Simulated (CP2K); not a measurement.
# SiH2O3F (SMILES [O][Si](O)(O)F): PM6

What is the vertical ionisation energy of SiH2O3F at PM6? 

The results are computed with CP2K 2026.2.

3 further runs of the same task are left out: 3 that didn't finish.

## 1. The system as given

SiH2O3F has 7 atoms, charge 0, and is taken as a doublet. As SMILES, `[O][Si](O)(O)F`. Geometry: relaxed at GFN2-xTB. This is one conformer, not always the lowest.

Bond lengths: O1–Si2 1.580 Å, Si2–O3 1.599 Å, Si2–O4 1.656 Å, Si2–F5 1.590 Å, O3–H6 0.953 Å, O4–H7 0.956 Å. Angles: O1–Si2–O3 123.4°, O1–Si2–O4 93.5°, O1–Si2–F5 115.7°, O3–Si2–O4 110.7°, O3–Si2–F5 103.7°, O4–Si2–F5 109.0°, Si2–O3–H6 121.8°, Si2–O4–H7 119.5°.

## 2. The energy at PM6

Input file molecule.pdb:

```
HETATM    1 O    MOL A   1      -1.138  -1.165  -0.413  1.00  0.00           O
HETATM    2 Si   MOL A   1      -0.297   0.015   0.216  1.00  0.00          SI
HETATM    3 O    MOL A   1       0.790  -0.195   1.370  1.00  0.00           O
HETATM    4 O    MOL A   1       0.438   0.391  -1.220  1.00  0.00           O
HETATM    5 F    MOL A   1      -1.136   1.271   0.714  1.00  0.00           F
HETATM    6 H    MOL A   1       1.442  -0.888   1.325  1.00  0.00           H
HETATM    7 H    MOL A   1      -0.098   0.571  -1.991  1.00  0.00           H
END
```

Input file gas.inp:

```
&GLOBAL
 PROJECT gas
 RUN_TYPE ENERGY
 PRINT_LEVEL MEDIUM
&END GLOBAL

&FORCE_EVAL
 METHOD QUICKSTEP
 &DFT
  CHARGE 0
  MULTIPLICITY 2
  UNRESTRICTED_KOHN_SHAM T
  &QS
   METHOD PM6
   EPS_DEFAULT 1.0E-10
   &SE
    &COULOMB
     CUTOFF [angstrom] 50
     RC_RANGE [angstrom] 0
    &END COULOMB
    &EXCHANGE
     CUTOFF [angstrom] 50
     RC_RANGE [angstrom] 0
    &END EXCHANGE
   &END SE
  &END QS
  &POISSON
   PERIODIC NONE
   POISSON_SOLVER ANALYTIC
  &END POISSON
  &SCF
   SCF_GUESS ATOMIC
   EPS_SCF 1.0E-07
   MAX_SCF 100
   &DIAGONALIZATION
    ALGORITHM STANDARD
   &END DIAGONALIZATION
   &MIXING
    METHOD DIRECT_P_MIXING
    ALPHA 0.4
   &END MIXING
  &END SCF
  &PRINT
   &MOMENTS
    PERIODIC F
    REFERENCE COM
    MAX_MOMENT 1
   &END MOMENTS
   &MO ON
    ENERGIES T
    OCCUPATION_NUMBERS T
    NDIGITS 6
    &EACH
     QS_SCF 0
    &END EACH
    ADD_LAST NUMERIC
   &END MO
   &HIRSHFELD OFF
   &END HIRSHFELD
  &END PRINT
 &END DFT
 &SUBSYS
  &CELL
   ABC [angstrom] 12.6 12.4 13.4
   PERIODIC NONE
  &END CELL
  &TOPOLOGY
   COORD_FILE_NAME molecule.pdb
   COORD_FILE_FORMAT PDB
   CONN_FILE_FORMAT OFF
   &CENTER_COORDINATES
   &END CENTER_COORDINATES
  &END TOPOLOGY
 &END SUBSYS
&END FORCE_EVAL
```

Command:

```console
$ OMP_NUM_THREADS=1 cp2k.psmp gas.inp > gas.out
```

The log of the run:

```text
CP2K| version string:                                       CP2K version 2026.2
[...]
 GLOBAL| Method name                                                        CP2K
[...]
 GLOBAL| Run type                                                         ENERGY
[...]
                             - Atoms:                                          7
[...]
                             - Spherical basis functions:                     27
[...]
 Number of electrons:                                                         16
[...]
     1 P_Mix/Diag. 0.40E+00    0.0     0.35884055       -47.4773074422 -4.75E+01
[...]
    53 DIIS/Diag.  0.81E-07    0.0     0.00000010       -53.2233799503 -5.68E-14
  *** SCF run converged in    53 steps ***
  Core-core repulsion energy [eV]:                           2104.87755951665577
  Core Hamiltonian energy [eV]:                             -2447.87560991793043
  Two-electron integral energy [eV]:                        -2210.56754314021418
  Electronic energy [eV]:                                   -3553.15938148803798
  Total energy [eV]:                                        -1448.28182197138199
  Atomic reference energy [eV]:                              1438.24768444973165
  Heat of formation [kcal/mol]:                              -231.39272660307049
[...]
 SE_DIPOLE| Moment [Debye]         -0.97339730       1.55975354       1.41292240
 SE_DIPOLE| Derivative [a.u.]       0.00000000       0.00000000       0.00000000
 ENERGY| Total FORCE_EVAL ( QS ) energy [hartree]            -53.223379950315675
[...]
```

Wall time 0.3 s (1 thread of Arm Neoverse V2, shared host).

## 3. The singlet cation at the same level

molecule.pdb is that of step 2.

Input file calc.inp:

```
&GLOBAL
  PROJECT_NAME calc
  RUN_TYPE ENERGY
  PRINT_LEVEL MEDIUM
&END GLOBAL
&FORCE_EVAL
  METHOD QUICKSTEP
  &DFT
    CHARGE 1
    &QS
      METHOD PM6
      EPS_DEFAULT 1.0E-10
      &SE
        &COULOMB
          CUTOFF [angstrom] 50
          RC_RANGE [angstrom] 0
        &END COULOMB
        &EXCHANGE
          CUTOFF [angstrom] 50
          RC_RANGE [angstrom] 0
        &END EXCHANGE
      &END SE
    &END QS
    &POISSON
      PERIODIC NONE
      POISSON_SOLVER ANALYTIC
    &END POISSON
    &SCF
      SCF_GUESS ATOMIC
      EPS_SCF 1.0E-07
      MAX_SCF 100
      ADDED_MOS 2
      &DIAGONALIZATION
        ALGORITHM STANDARD
      &END DIAGONALIZATION
      &MIXING
        METHOD DIRECT_P_MIXING
        ALPHA 0.4
      &END MIXING
    &END SCF
    &PRINT
      &MOMENTS
        PERIODIC F
        REFERENCE COM
        MAX_MOMENT 1
      &END MOMENTS
      &MO ON
        ENERGIES T
        OCCUPATION_NUMBERS T
        NDIGITS 6
        &EACH
          QS_SCF 0
        &END EACH
        ADD_LAST NUMERIC
      &END MO
      &HIRSHFELD OFF
      &END HIRSHFELD
    &END PRINT
  &END DFT
  &SUBSYS
    &CELL
      ABC 12.6 12.4 13.4
      PERIODIC NONE
    &END CELL
    &TOPOLOGY
      COORD_FILE_NAME molecule.pdb
      COORD_FILE_FORMAT PDB
      CONN_FILE_FORMAT OFF
      &CENTER_COORDINATES
      &END CENTER_COORDINATES
    &END TOPOLOGY
  &END SUBSYS
&END FORCE_EVAL
```

Command:

```console
$ OMP_NUM_THREADS=1 cp2k.psmp calc.inp > calc.out
```

The log of the run:

```text
CP2K| version string:                                       CP2K version 2026.2
[...]
 GLOBAL| Method name                                                        CP2K
[...]
 GLOBAL| Run type                                                         ENERGY
[...]
                             - Atoms:                                          7
[...]
                             - Spherical basis functions:                     27
[...]
 Number of electrons:                                                         30
[...]
     1 P_Mix/Diag. 0.40E+00    0.0     0.70385326       -46.9543699131 -4.70E+01
[...]
    47 DIIS/Diag.  0.58E-07    0.0     0.00000010       -52.7196313189 -1.42E-14
  *** SCF run converged in    47 steps ***
  Core-core repulsion energy [eV]:                           2104.87755951665577
  Core Hamiltonian energy [eV]:                             -2388.91131698641220
  Two-electron integral energy [eV]:                        -2301.08073424805389
  Electronic energy [eV]:                                   -3539.45168411043960
  Total energy [eV]:                                        -1434.57412459378361
  Atomic reference energy [eV]:                              1438.24768444973165
  Heat of formation [kcal/mol]:                                84.71430948333511
[...]
 SE_DIPOLE| Moment [Debye]         -1.86782630       2.65343713       3.67357152
 SE_DIPOLE| Derivative [a.u.]       0.00000000       0.00000000       0.00000000
 ENERGY| Total FORCE_EVAL ( QS ) energy [hartree]            -52.719631318865765
[...]
```

It took 0.26 s on 1 thread of Arm Neoverse V2, shared host.

## 4. Summary of results

At PM6:

| quantity | value |
| --- | --- |
| doublet SiH2O3F: total energy | -53.22338 Eh |
| doublet SiH2O3F: dipole moment | 2.32 D |
| doublet SiH2O3F: HOMO energy (highest over α and β) | -11.97 eV |
| doublet SiH2O3F: heat of formation | -231.4 kcal/mol |
| singlet cation: total energy | -52.71963 Eh |
| singlet cation: HOMO energy | -18.54 eV |
| singlet cation: LUMO energy | -12.96 eV |
| singlet cation: HOMO–LUMO gap | 5.58 eV |
| singlet cation: heat of formation | 84.7 kcal/mol |
| vertical ionisation energy (to the singlet cation) | 13.708 eV |

In words: Removing an electron at fixed nuclei costs 13.71 eV (316 kcal/mol). Only the singlet of the ionised species was computed; a triplet could lie lower.
